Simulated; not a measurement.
# Hf2B2Te: a trial structure relaxed, part 2 of 2

The task: take a trial cell of Hf2B2Te to zero force and stress.

DFT PBE, scalar-relativistic, plane waves, PAW. Earlier steps stand in the parts before.

## (4) Final relaxation

The end of the coarse run is made exact in the group found at a tolerance of 0.06 Å and reduced to its primitive cell.

input.yaml reads:

```yaml
crystal:
  lattice:
    - [4.5786678021, 0.0, 0.0]
    - [-2.2893339011, 3.9652426321, 0.0]
    - [0.0, 0.0, 5.2218042312]
  atoms:
    - { symbol: Hf, position: [0.0, 0.0, 0.0] }
    - { symbol: Hf, position: [0.3333333333, 0.6666666667, 0.0] }
    - { symbol: B, position: [0.6666666667, 0.3333333333, 0.3188377278] }
    - { symbol: B, position: [0.6666666667, 0.3333333333, 0.6811622722] }
    - { symbol: Te, position: [0.3333333333, 0.6666666667, 0.5] }
basis:
  ecutwfc: 420
kpoints:
  mp_grid: { grid: [12, 12, 8] }
hamiltonian:
  xc: pbe
scf:
  occupations: { method: gaussian, width: 0.1 }
output:
  forces: true
  stress: true
  eigenvalues: true
  write_density: true
  write_potential: true
  elf: true
  volumetric_format: npy
relax:
  adjacent_minimum: "off"
  f_tol: 0.01
  max_steps: 80
  cell: { stress_tol: 0.05 }
```

On the command line:

```console
$ dft run input.yaml --threads 1 --pin off --max-ram 2560MiB --backend cpu --events-out ev --progress --plain --runs-dir out
```

What it wrote:

```text
Warning: RAYON_NUM_THREADS=1 ignored (pool sized by the plan → 1); use --threads N
Engine: dft, x86_64-unknown-linux-gnu
Pseudopotentials: kind: paw
Pseudopotential: Hf, paw, valence charge 26, recommended cutoff 420 eV (normal), Hf.paw
Pseudopotential: B, paw, valence charge 3, recommended cutoff 420 eV (normal), B.paw
Pseudopotential: Te, paw, valence charge 16, recommended cutoff 420 eV (normal), Te.paw
Functional definition: PBE
  parameter kappa = 0.804
  parameter beta = 0.06672455060314922
  exchange = pbe_x(kappa = kappa, mu = beta*pi^2/3)
  correlation = pbe_c(beta = beta)
Crystal: 5 atoms, lattice volume = 94.805 Å³
Basis set: ecut = 420 eV, 1847 PW (Γ), exchange–correlation on 64×64×72 points (8 copies of the dense FFT grid, shifted against one another)
Bands: 45, of which v1, the nominal top of the filled ones, is band 37 counted from 1 (36 counted from 0)
Symmetry: 12 space group operations
Space group: P-6m2 (ITA 187), of the structure as read, at distance tolerance 4.6e-5 Å
k-points: 95 of 1152 (time reversal used)
Non-local potential: Hf, projectors of the file, l = 0: 3, l = 1: 2, l = 2: 2, l = 3: 3
Non-local potential: B, projectors of the file, l = 0: 2, l = 1: 2, l = 2: 1
Non-local potential: Te, projectors of the file, l = 0: 2, l = 1: 2, l = 2: 2, l = 3: 2
PAW form: soft (Blöchl's): semilocal exchange-correlation on the pseudo side does not see the compensation charge
PAW one-centre angular grid: Hf, 590 points (default); XC on 64 Gauss nodes
PAW one-centre angular grid: B, 110 points (default); XC on 64 Gauss nodes
PAW one-centre angular grid: Te, 590 points (default); XC on 64 Gauss nodes
Initial density: superposition of atomic densities (neutral atoms: chi_scale 0, normalization atom), corrected by the library's trained network
Initial wavefunctions: pseudopotential atomic-orbital guess
Functional: x = pbe(κ = 0.804, μ = 0.2195149727645171), c = pbe(β = 0.06672455060314922)
SCF iter   1: F=—  HF=-38727.294328 eV  |F-HF|=—  |Δ(HF+E_count)|=         —  Δρ=7.46e-3  dr2=1.53e-1  ethr=1.77e-3  ⟨swp⟩=5.9  Hψ=14737  notcnv=0
preconditioner: auto → LDOS  [metal: Δε(μ)=0.023 eV  Ē_g=10.912 eV  σ=0.100 eV  W_gap=0.13  n_scr=22 (ndim 8)  ℏωp=26.4 eV  f_vac=0.014  D(μ)=3.10/eV (n_scr^D=22)  β→1.0]
SCF iter   2: F=—  HF=-38727.273425 eV  |F-HF|=—  |Δ(HF+E_count)|=   2.09e-2  Δρ=3.96e-3  dr2=3.26e-2  ethr=2.07e-4  ⟨swp⟩=2.0  Hψ=6302  notcnv=0  defer=175
SCF iter   3: F=—  HF=-38727.268822 eV  |F-HF|=—  |Δ(HF+E_count)|=   4.60e-3  Δρ=5.07e-4  dr2=4.56e-4  ethr=4.41e-5  ⟨swp⟩=2.0  Hψ=4900  notcnv=0  defer=175
SCF iter   4: F=—  HF=-38727.268927 eV  |F-HF|=—  |Δ(HF+E_count)|=   1.05e-4  Δρ=2.50e-4  dr2=5.33e-5  ethr=6.16e-7  ⟨swp⟩=2.5  Hψ=7670  notcnv=0  defer=175
SCF iter   5: F=—  HF=-38727.268870 eV  |F-HF|=—  |Δ(HF+E_count)|=   5.76e-5  Δρ=8.87e-5  dr2=9.43e-6  ethr=7.21e-8  ⟨swp⟩=3.1  Hψ=8273  notcnv=0  defer=159
SCF iter   6: F=—  HF=-38727.268868 eV  |F-HF|=—  |Δ(HF+E_count)|=   1.95e-6  Δρ=2.14e-5  dr2=4.27e-7  ethr=1.27e-8  ⟨swp⟩=2.0  Hψ=7512  notcnv=0  defer=158
SCF iter   7: F=-38727.268868 eV  HF=-38727.268868 eV  |F-HF|=1.12e-8  |Δ(HF+E_count)|=   2.10e-7  Δρ=4.19e-6  dr2=1.37e-8  ethr=1.35e-10  ⟨swp⟩=15.1  Hψ=35480  notcnv=0
SCF 1 converged in 7 iterations: F = -38727.268868 eV  dr2 = 1.37e-8
relax step   1: F+E_penalty+E_count = -38727.26886798 eV  Δ(F+E_penalty+E_count) = +0.000e0 eV  max|allowed force component| = 4.746e-2 eV/Å  Δτ_max = 0.0000 Å  P = +0.354 GPa  Ω = 94.805 Å³  (7 SCF iters, dr2 threshold 1.00e-7 eV, accepted)
Crystal: 5 atoms, lattice volume = 95.600 Å³
Basis set: ecut = 420 eV, 1871 PW (Γ), exchange–correlation on 64×64×72 points (8 copies of the dense FFT grid, shifted against one another)
Initial density: handed on by an earlier stage of this run
Initial wavefunctions: those handed on with the density
iter 1 solved again at ethr=9.16e-6 eV; its pass at ethr=3.10e-3 eV (dr2=6.78e-3 eV) is discarded
SCF iter   1: F=—  HF=-38727.269888 eV  |F-HF|=—  |Δ(HF+E_count)|=         —  Δρ=1.26e-3  dr2=6.80e-3  ethr=9.16e-6  ⟨swp⟩=2.0  Hψ=17119  notcnv=0
preconditioner: auto → LDOS  [metal: Δε(μ)=0.001 eV  Ē_g=10.862 eV  σ=0.100 eV  W_gap=0.01  n_scr=22 (ndim 8)  ℏωp=26.3 eV  f_vac=0.020  D(μ)=3.55/eV (n_scr^D=22)  β→1.0]
SCF iter   2: F=—  HF=-38727.268768 eV  |F-HF|=—  |Δ(HF+E_count)|=   1.12e-3  Δρ=4.38e-4  dr2=4.09e-4  ethr=9.16e-6  ⟨swp⟩=2.0  Hψ=5763  notcnv=0
SCF iter   3: F=—  HF=-38727.268711 eV  |F-HF|=—  |Δ(HF+E_count)|=   5.67e-5  Δρ=8.44e-5  dr2=1.28e-5  ethr=5.53e-7  ⟨swp⟩=2.1  Hψ=6792  notcnv=0
SCF iter   4: F=—  HF=-38727.268710 eV  |F-HF|=—  |Δ(HF+E_count)|=   1.20e-6  Δρ=5.03e-5  dr2=3.76e-6  ethr=1.72e-8  ⟨swp⟩=2.0  Hψ=7810  notcnv=0
SCF iter   5: F=-38727.268707 eV  HF=-38727.268707 eV  |F-HF|=9.18e-8  |Δ(HF+E_count)|=   2.45e-6  Δρ=1.49e-5  dr2=2.66e-7  ethr=4.99e-10  ⟨swp⟩=9.2  Hψ=37135  notcnv=0
SCF 2 converged in 5 iterations: F = -38727.268707 eV  dr2 = 2.66e-7
relax step   2: F+E_penalty+E_count = -38727.26870732 eV  Δ(F+E_penalty+E_count) = +1.607e-4 eV  max|allowed force component| = 1.037e-2 eV/Å  Δτ_max = 0.0001 Å  P = -0.261 GPa  Ω = 95.600 Å³  energy of the carried Pulay correction = -3.672e-4 eV  (5 SCF iters, dr2 threshold 3.69e-7 eV, accepted)
Crystal: 5 atoms, lattice volume = 95.233 Å³
iter 1 solved again at ethr=1.96e-6 eV; its pass at ethr=3.10e-3 eV (dr2=1.45e-3 eV) is discarded
SCF iter   1: F=—  HF=-38727.269452 eV  |F-HF|=—  |Δ(HF+E_count)|=         —  Δρ=5.78e-4  dr2=1.46e-3  ethr=1.96e-6  ⟨swp⟩=2.0  Hψ=17097  notcnv=0
preconditioner: auto → LDOS  [metal: Δε(μ)=0.004 eV  Ē_g=10.879 eV  σ=0.100 eV  W_gap=0.03  n_scr=22 (ndim 8)  ℏωp=26.4 eV  f_vac=0.018  D(μ)=3.45/eV (n_scr^D=22)  β→1.0]
SCF iter   2: F=—  HF=-38727.269232 eV  |F-HF|=—  |Δ(HF+E_count)|=   2.20e-4  Δρ=2.17e-4  dr2=1.18e-4  ethr=1.96e-6  ⟨swp⟩=2.0  Hψ=5886  notcnv=0
SCF iter   3: F=—  HF=-38727.269217 eV  |F-HF|=—  |Δ(HF+E_count)|=   1.50e-5  Δρ=3.37e-5  dr2=3.02e-6  ethr=1.60e-7  ⟨swp⟩=2.0  Hψ=6176  notcnv=0
SCF iter   4: F=—  HF=-38727.269216 eV  |F-HF|=—  |Δ(HF+E_count)|=   4.70e-7  Δρ=1.28e-5  dr2=2.31e-7  ethr=2.38e-10  ⟨swp⟩=11.9  Hψ=41932  notcnv=0
SCF iter   5: F=-38727.269216 eV  HF=-38727.269216 eV  |F-HF|=1.11e-7  |Δ(HF+E_count)|=   9.43e-8  Δρ=6.95e-6  dr2=6.05e-8  ethr=2.38e-10  ⟨swp⟩=9.8  Hψ=33194  notcnv=0
SCF 3 converged in 5 iterations: F = -38727.269216 eV  dr2 = 6.05e-8
  Residual-converged pass: ⟨swp⟩=1.0  Hψ=4655  notcnv=0  max |occ|·‖R‖ = 7.1e-9 eV (tolerance 1.0e-8 eV)  dr2=6.05e-8  dr2_onsite=8.28e-8  max |Δocc| = 4.7e-11
relax step   3: F+E_penalty+E_count = -38727.26921601 eV  Δ(F+E_penalty+E_count) = -5.087e-4 eV  max|allowed force component| = 1.986e-2 eV/Å  Δτ_max = 0.0013 Å  P = +0.006 GPa  Ω = 95.233 Å³  energy of the carried Pulay correction = -1.979e-4 eV  (5 SCF iters, dr2 threshold 1.76e-7 eV, accepted)
Crystal: 5 atoms, lattice volume = 95.150 Å³
iter 1 solved again at ethr=4.06e-7 eV; its pass at ethr=3.10e-3 eV (dr2=3.01e-4 eV) is discarded
SCF iter   1: F=—  HF=-38727.269382 eV  |F-HF|=—  |Δ(HF+E_count)|=         —  Δρ=3.95e-4  dr2=3.08e-4  ethr=4.06e-7  ⟨swp⟩=2.3  Hψ=17952  notcnv=0
preconditioner: auto → LDOS  [metal: Δε(μ)=0.009 eV  Ē_g=10.878 eV  σ=0.100 eV  W_gap=0.05  n_scr=22 (ndim 8)  ℏωp=26.4 eV  f_vac=0.018  D(μ)=3.47/eV (n_scr^D=22)  β→1.0]
SCF iter   2: F=—  HF=-38727.269340 eV  |F-HF|=—  |Δ(HF+E_count)|=   4.23e-5  Δρ=1.24e-4  dr2=3.06e-5  ethr=4.06e-7  ⟨swp⟩=2.0  Hψ=5130  notcnv=0
SCF iter   3: F=—  HF=-38727.269330 eV  |F-HF|=—  |Δ(HF+E_count)|=   1.02e-5  Δρ=3.02e-5  dr2=7.96e-7  ethr=4.13e-8  ⟨swp⟩=2.0  Hψ=6000  notcnv=0
SCF iter   4: F=—  HF=-38727.269335 eV  |F-HF|=—  |Δ(HF+E_count)|=   5.50e-6  Δρ=2.11e-5  dr2=5.28e-7  ethr=1.08e-9  ⟨swp⟩=3.0  Hψ=8466  notcnv=0
SCF iter   5: F=-38727.269335 eV  HF=-38727.269335 eV  |F-HF|=2.63e-9  |Δ(HF+E_count)|=   3.58e-7  Δρ=4.77e-6  dr2=1.13e-8  ethr=3.33e-11  ⟨swp⟩=7.6  Hψ=33829  notcnv=0
SCF 4 converged in 5 iterations: F = -38727.269335 eV  dr2 = 1.13e-8
relax step   4: F+E_penalty+E_count = -38727.26933467 eV  Δ(F+E_penalty+E_count) = -1.187e-4 eV  max|allowed force component| = 1.159e-3 eV/Å  Δτ_max = 0.0042 Å  P = -0.004 GPa  Ω = 95.150 Å³  energy of the carried Pulay correction = -1.597e-4 eV  (5 SCF iters, dr2 threshold 2.47e-8 eV, accepted)
Initial wavefunctions: pseudopotential atomic-orbital guess (no wavefunctions were taken with the density)
iter 1 solved again at ethr=1.29e-7 eV; its pass at ethr=3.10e-3 eV (dr2=9.57e-5 eV) is discarded
SCF iter   1: F=—  HF=-38727.269469 eV  |F-HF|=—  |Δ(HF+E_count)|=         —  Δρ=6.64e-5  dr2=1.00e-7  ethr=1.29e-7  ⟨swp⟩=3.9  Hψ=28542  notcnv=0
preconditioner: auto → LDOS  [metal: Δε(μ)=0.010 eV  Ē_g=10.878 eV  σ=0.100 eV  W_gap=0.06  n_scr=22 (ndim 8)  ℏωp=26.4 eV  f_vac=0.018  D(μ)=3.48/eV (n_scr^D=22)  β→1.0]
SCF iter   2: F=—  HF=-38727.269502 eV  |F-HF|=—  |Δ(HF+E_count)|=   3.33e-5  Δρ=1.79e-6  dr2=2.47e-9  ethr=1.36e-10  ⟨swp⟩=2.7  Hψ=8496  notcnv=0
SCF iter   3: F=—  HF=-38727.269502 eV  |F-HF|=—  |Δ(HF+E_count)|=   2.10e-9  Δρ=1.61e-6  dr2=2.36e-9  ethr=3.34e-12  ⟨swp⟩=3.1  Hψ=8466  notcnv=0
SCF iter   4: F=—  HF=-38727.269502 eV  |F-HF|=—  |Δ(HF+E_count)|=   2.95e-9  Δρ=3.02e-7  dr2=1.15e-10  ethr=3.19e-12  ⟨swp⟩=3.0  Hψ=8189  notcnv=0
SCF iter   5: F=-38727.269502 eV  HF=-38727.269502 eV  |F-HF|=0.00e0  |Δ(HF+E_count)|=  5.09e-11  Δρ=7.73e-8  dr2=7.06e-12  ethr=1.00e-12  ⟨swp⟩=8.1  Hψ=26030  notcnv=0
SCF 5 converged in 5 iterations: F = -38727.269502 eV  dr2 = 7.06e-12
relax step   5: F+E_penalty+E_count = -38727.26950241 eV  Δ(F+E_penalty+E_count) = -1.677e-4 eV  max|allowed force component| = 1.234e-3 eV/Å  Δτ_max = 0.0000 Å  P = -0.003 GPa  Ω = 95.150 Å³  stress off target by 3.08e-2 GPa  SCF on the basis re-selected at this cell (its energy is not comparable with the rows above)  (5 SCF iters)
basis re-selected at this cell: Δ(F+E_penalty+E_count) = -1.677e-4 eV, ΔP = +0.001 GPa vs the last step (what re-selecting the basis moved, of the pressure what is left beyond the Pulay correction that the steps carried, after the strain that the cell walked since its last selection, with what the two solves' SCF thresholds leave and, on support functions, any second-order correction that the steps lacked; it is no measure of the basis error at this ecutwfc). This SCF's stress stands 3.08e-2 GPa from its target on what of the cell is left free (relax.cell.stress_tol is 5.00e-2 GPa) and its largest allowed force component is 1.23e-3 eV/Å (relax.f_tol is 1.00e-2 eV/Å): within both
SCF converged after 5 iterations
Free energy (F): -38727.269502 eV
Harris-Foulkes:  -38727.269502 eV  (|F-HF|=0.00e0)
Internal energy: -38727.252113 eV  (E = F + TS)
E sigma→0 (E₀):  -38727.260808 eV
Entropy (-TS):   -0.017389 eV (-3.478 meV/atom)
Fermi energy:    14.017060 eV
--- Per-component energies (eV) ---
  E_band       = -371.471731
  E_kinetic    = 1118.050525
  E_local      = -14841.218321  (includes V_loc(G=0)·N_el)
  E_nonlocal   = -2772.784417
  E_hartree    = 7188.679437
  E_xc         = -785.512828
  E_vxc        = -708.882087  (∫ρ·V_xc dr)
  E_paw        = -18676.058037  (= ΣΔE_a)
  E_vpaw       = 2456.003915  (= ΣTr[D̂ρ^β])
  E_aug_tail   = -0.000189  (compensation charges beyond the density's cutoff)
  E_ewald      = -9958.408284
  E_smearing   = -0.017389  (= −TS)
  E_closure    = 0.000000  (closes the sum)
  Σ components = -38727.269502   (vs F -38727.269502, Δ=0.00e0)
--- Forces (eV/Å), atoms counted from 1 ---
  atom   1  Hf     0.00000000     0.00000000     0.00000000
  atom   2  Hf    -0.00000000    -0.00000000     0.00000000
  atom   3  B     -0.00000000    -0.00000000     0.00123435
  atom   4  B     -0.00000000    -0.00000000    -0.00123435
  atom   5  Te     0.00000000     0.00000000     0.00000000
  max |Σ_I F_I| component: 3.15e-16 eV/Å
--- Stress (GPa, compression-positive) ---
        0.010674      -0.000000       0.000000
       -0.000000       0.010674       0.000000
        0.000000       0.000000      -0.030839
  P = ⅓ Tr σ = -0.0032 GPa (-0.032 kbar)
--- Band table (eV; the first three rows and the last of 95) ---
  k-point 0: bands = ["-48.2385", "-47.3962", "-23.8877", "-23.8877", "-23.8522", "-23.8133", "-23.8133", "-17.2400", "-17.2400", "-17.1472", "-16.3536", "-15.7997", "-15.7997", "0.7243", "1.7199", "1.7437", "1.7437", "1.8102", "1.8102", "1.8843", "1.8962", "2.5844", "2.5927", "2.5927", "2.5954", "2.5960", "2.5960", "2.6021", "7.5081", "8.8951", "9.7243", "10.3710", "10.3710", "13.3708", "13.3708", "13.5168", "13.5168", "14.1906", "14.8258", "14.8326", "14.8326", "15.8452", "15.8452", "16.0974", "16.9468"]
  k-point 1: bands = ["-48.2385", "-47.3962", "-23.8877", "-23.8877", "-23.8556", "-23.8134", "-23.8134", "-17.2398", "-17.2398", "-17.1471", "-16.3487", "-15.7995", "-15.7995", "0.7964", "1.7199", "1.7437", "1.7437", "1.8102", "1.8102", "1.8844", "1.8962", "2.5884", "2.5927", "2.5927", "2.5955", "2.5966", "2.5966", "2.6021", "7.5076", "8.2958", "10.3197", "10.3306", "10.3306", "12.9739", "12.9739", "13.6680", "14.1042", "14.1042", "14.5686", "14.5686", "14.9355", "16.0090", "16.0090", "16.1465", "17.1448"]
  k-point 2: bands = ["-48.2384", "-47.3960", "-23.8877", "-23.8877", "-23.8636", "-23.8137", "-23.8137", "-17.2394", "-17.2394", "-17.1469", "-16.3367", "-15.7989", "-15.7989", "0.9831", "1.7199", "1.7439", "1.7439", "1.8100", "1.8100", "1.8844", "1.8962", "2.5926", "2.5926", "2.5954", "2.5980", "2.5980", "2.6011", "2.6021", "7.1221", "7.9894", "10.2304", "10.2304", "10.7750", "12.7731", "12.7731", "13.2110", "13.9931", "13.9931", "14.9285", "14.9285", "15.1203", "16.0897", "16.2486", "16.2486", "17.6543"]
  k-point 94: bands = ["-48.2182", "-47.4186", "-23.8874", "-23.8872", "-23.8746", "-23.8142", "-23.8142", "-17.3912", "-17.1022", "-16.8495", "-16.3674", "-16.2177", "-15.6170", "1.7190", "1.7411", "1.7448", "1.8093", "1.8098", "1.8962", "1.9084", "1.9989", "2.5788", "2.5956", "2.5970", "2.5978", "2.5992", "2.6023", "2.7199", "5.3165", "8.1906", "8.4359", "8.7247", "11.8227", "12.0618", "13.6007", "13.6225", "13.6903", "14.5005", "14.6670", "15.5190", "16.4510", "16.6375", "17.0485", "17.2736", "17.9002"]
--- Relaxed structure (4 steps of the walk, 4 accepted, 1 SCFs on fresh bases) ---
  F+E_penalty+E_count = -38727.26950241 eV   max|allowed force component| = 1.234e-3 eV/Å   (the final SCF, on the basis selected at the relaxed cell)
  cell:  # Å, volume = 95.1497 Å³
    - [4.58514485927826, 2.8908340101342955e-11, 0.0]
    - [-2.292572429664165, 3.9708519281521437, 0.0]
    - [0.0, 0.0, 5.22601483033159]
  atoms:
    - { symbol: Hf, position: [-4.668318464644518e-35, 2.379944332063535e-33, -2.5953725103467466e-22] }
    - { symbol: Hf, position: [0.3333333333333333, 0.6666666666666666, -2.5953725103467466e-22] }
    - { symbol: B, position: [0.6666666666666667, 0.3333333333333333, 0.31777245376676905] }
    - { symbol: B, position: [0.6666666666666667, 0.3333333333333333, 0.6822275462332311] }
    - { symbol: Te, position: [0.3333333333333333, 0.6666666666666666, 0.5] }
```

It took 2.2 min on 1 thread of Intel Xeon 6975P-C (Granite Rapids), shared host; peak memory 0.62 GiB.

The steps of the relaxation:

| step | energy from step 1 (eV/cell) | largest force component (eV/Å) | pressure (GPa) | volume (Å³) |
| --- | --- | --- | --- | --- |
| 1 | 0.0000 | 0.0475 | 0.35 | 94.80 |
| 2 | 0.0002 | 0.0104 | -0.26 | 95.60 |
| 3 | -0.0003 | 0.0199 | 0.01 | 95.23 |
| 4 | -0.0005 | 0.0012 | 0.00 | 95.15 |
| 5 | -0.0006 | 0.0012 | 0.00 | 95.15 |

Step 1 is the start. Step 5 repeats the geometry before it on a plane-wave basis chosen anew for that cell, so its energy need not be comparable with the rows above.

|  | before | after | change |
| --- | --- | --- | --- |
| a (Å) | 4.579 | 4.585 | +0.1 % |
| b (Å) | 4.579 | 4.585 | +0.1 % |
| c (Å) | 5.222 | 5.226 | +0.1 % |
| volume (Å³/atom) | 18.96 | 19.03 | +0.4 % |
| shortest distance (Å) | 1.892 | 1.905 | +0.7 % |
| space group (0.01 Å) | P-6m2 | P-6m2 | same |

The run keeps the 12 symmetry operations of the start, so it could not have lowered the symmetry.

Density in a lattice plane of the grid's cell (edges 4.59 and 5.23 Å, at 0.667 of the third edge), which holds Hf and Te.

Ten even steps from ' ' (0.08 e/Å³) to '@' (32.32 e/Å³):
```
        ..::++##**==::                      
          ..::----::                        
                                            
                                            
                                            
                                            
                                            
            ........                        
          ..::----::..                      
          ..--====--..                      
          ..::----::..                      
            ........                        
                                            
                                            
                                            
                                            
                                            
          ..::----::                        
        ..::++##**==::                      
        ..--##@@@@**--..                    
```
Columns run along the first of these edges and rows up along the second, over one cell in 22 and 20 even steps from the bottom left corner. Atoms in the plane (fractional): Hf at (0.33, 1.00), Te at (0.33, 0.50).

ELF in the same plane.

Ten even steps from '0' (0.01) to '9' (0.84):
```
3324799999863233221123
3322579998642233322223
4321235665311234433344
4322122332112344555555
4434444444443444555554
3456677777765444445544
3456665555666543333333
3455542123455542222222
2455420000245542111111
2455410000245542111111
2455420000245542111111
3455542123455542222222
3456665555666543333333
3456677777765444445544
4434444444443444555554
4322122332112344555555
4321235665311234433344
3322579998642233322223
3324799999863233221123
3335899999974333211122
```
Columns run along the first of these edges and rows up along the second, over one cell in 22 and 20 even steps from the bottom left corner. Atoms in the plane (fractional): Hf at (0.33, 1.00), Te at (0.33, 0.50).

Both are smooth fields of the valence electrons: close to the nuclei they are not physical.

The highest ELF values outside the cores: 0.95 on the B–B line, 0.9 Å from B; 0.80 in the shell around B, 0.8 Å from B; 0.61 beside Te, off the lines to its neighbours, 1.3 Å from Te.

## (5) The same system, input altered

input.yaml reads:

```yaml
crystal:
  lattice:
    - [4.5851448593, 0.0, 0.0]
    - [-2.2925724297, 3.9708519282, 0.0]
    - [0.0, 0.0, 5.2260148303]
  atoms:
    - { symbol: Hf, position: [0.0, 0.0, 0.0] }
    - { symbol: Hf, position: [0.3333333333, 0.6666666667, 0.0] }
    - { symbol: B, position: [0.6666666667, 0.3333333333, 0.3177724538] }
    - { symbol: B, position: [0.6666666667, 0.3333333333, 0.6822275462] }
    - { symbol: Te, position: [0.3333333333, 0.6666666667, 0.5] }
basis:
  ecutwfc: 420
kpoints:
  mp_grid: { grid: [1, 1, 1] }
hamiltonian:
  xc: pbe
scf:
  occupations: { method: gaussian, width: 0.1 }
  max_iter: 100
output:
  forces: true
  eigenvalues: true
  stress: true
```

On the command line:

```console
$ dft run input.yaml --threads 1 --pin off --max-ram 2560MiB --backend cpu --events-out ev --progress --plain --runs-dir out
```

What it wrote, shortened:

```text
Warning: RAYON_NUM_THREADS=1 ignored (pool sized by the plan → 1); use --threads N
[...]
[... 5 set-up lines as earlier in the session ...]
[...]
Crystal: 5 atoms, lattice volume = 95.150 Å³
[...]
  atom   1  Hf    -0.00000000     0.00000000     0.00000000
  atom   2  Hf    -0.00000000    -0.00000000     0.00000000
  atom   3  B      0.00000000     0.00000000     2.24338423
  atom   4  B      0.00000000     0.00000000    -2.24338423
  atom   5  Te    -0.00000000     0.00000000     0.00000000
[...]
--- Stress (GPa, compression-positive) ---
       15.887334       0.000000       0.000000
        0.000000      15.887334       0.000000
        0.000000       0.000000     -21.212617
  P = ⅓ Tr σ = 3.5207 GPa (35.207 kbar)
--- Band table (eV) ---
[...]
```

It took 0.58 s on 1 thread of Intel Xeon 6975P-C (Granite Rapids), shared host; peak memory 0.34 GiB.

## (6) Checking the result

This run ends as converged. It gives a largest force of 2.2 eV/Å, far from the sound run.

In the input, kpoints.mp_grid.grid is [1, 1, 1]. Band dispersion is ignored when only one k-point is used.

To undo it: set kpoints.mp_grid.grid to [12, 12, 8].

| run | ending | energy change | pressure (GPa) | gap (eV) | force (eV/Å) | cycles | time |
| --- | --- | --- | --- | --- | --- | --- | --- |
| step 4 | converged | 0 | 0.0 | 0.00 | 0.00 | - | 2.2 min |
| altered | converged | +1.58 eV/atom | 3.5 | 0.43 | 2.24 | 10 | 0.58 s |

Changing the k-point mesh moves the energy by +1.58 eV/atom, and the pressure goes from 0.0 to 3.5 GPa, a gap of 0.43 eV opens on the mesh and the largest force goes from 0.00 to 2.24 eV/Å. Sampling errors of the energy have no fixed sign. A gap read on a mesh depends on which points the mesh holds, and a coarse mesh shifts the density too.

## (7) Results

This closing draws on all 2 parts. Changes of volume or cell count from the first structure of part 1.

| quantity | value |
| --- | --- |
| symmetry at the end (tolerance 0.05 Å) | space group P-6m2 (No. 187) |
| conventional cell | a = 4.585 Å, b = 4.585 Å, c = 5.226 Å, α = 90.00°, β = 90.00°, γ = 120.00° |
| volume | 19.03 Å³/atom |
| energy over the elements | +1.45 eV/atom |
| gap on the mesh | none (metal) |

**Reading.** The space group P-6m2 (No. 187) is kept, and the volume per atom grows by 7.7 % from the first guess. With a positive formation energy it can't be a ground state. No finished test with a distortion of lower symmetry is shown, so the end may be a saddle point. The runs treat Hf, Te without spin-orbit coupling.
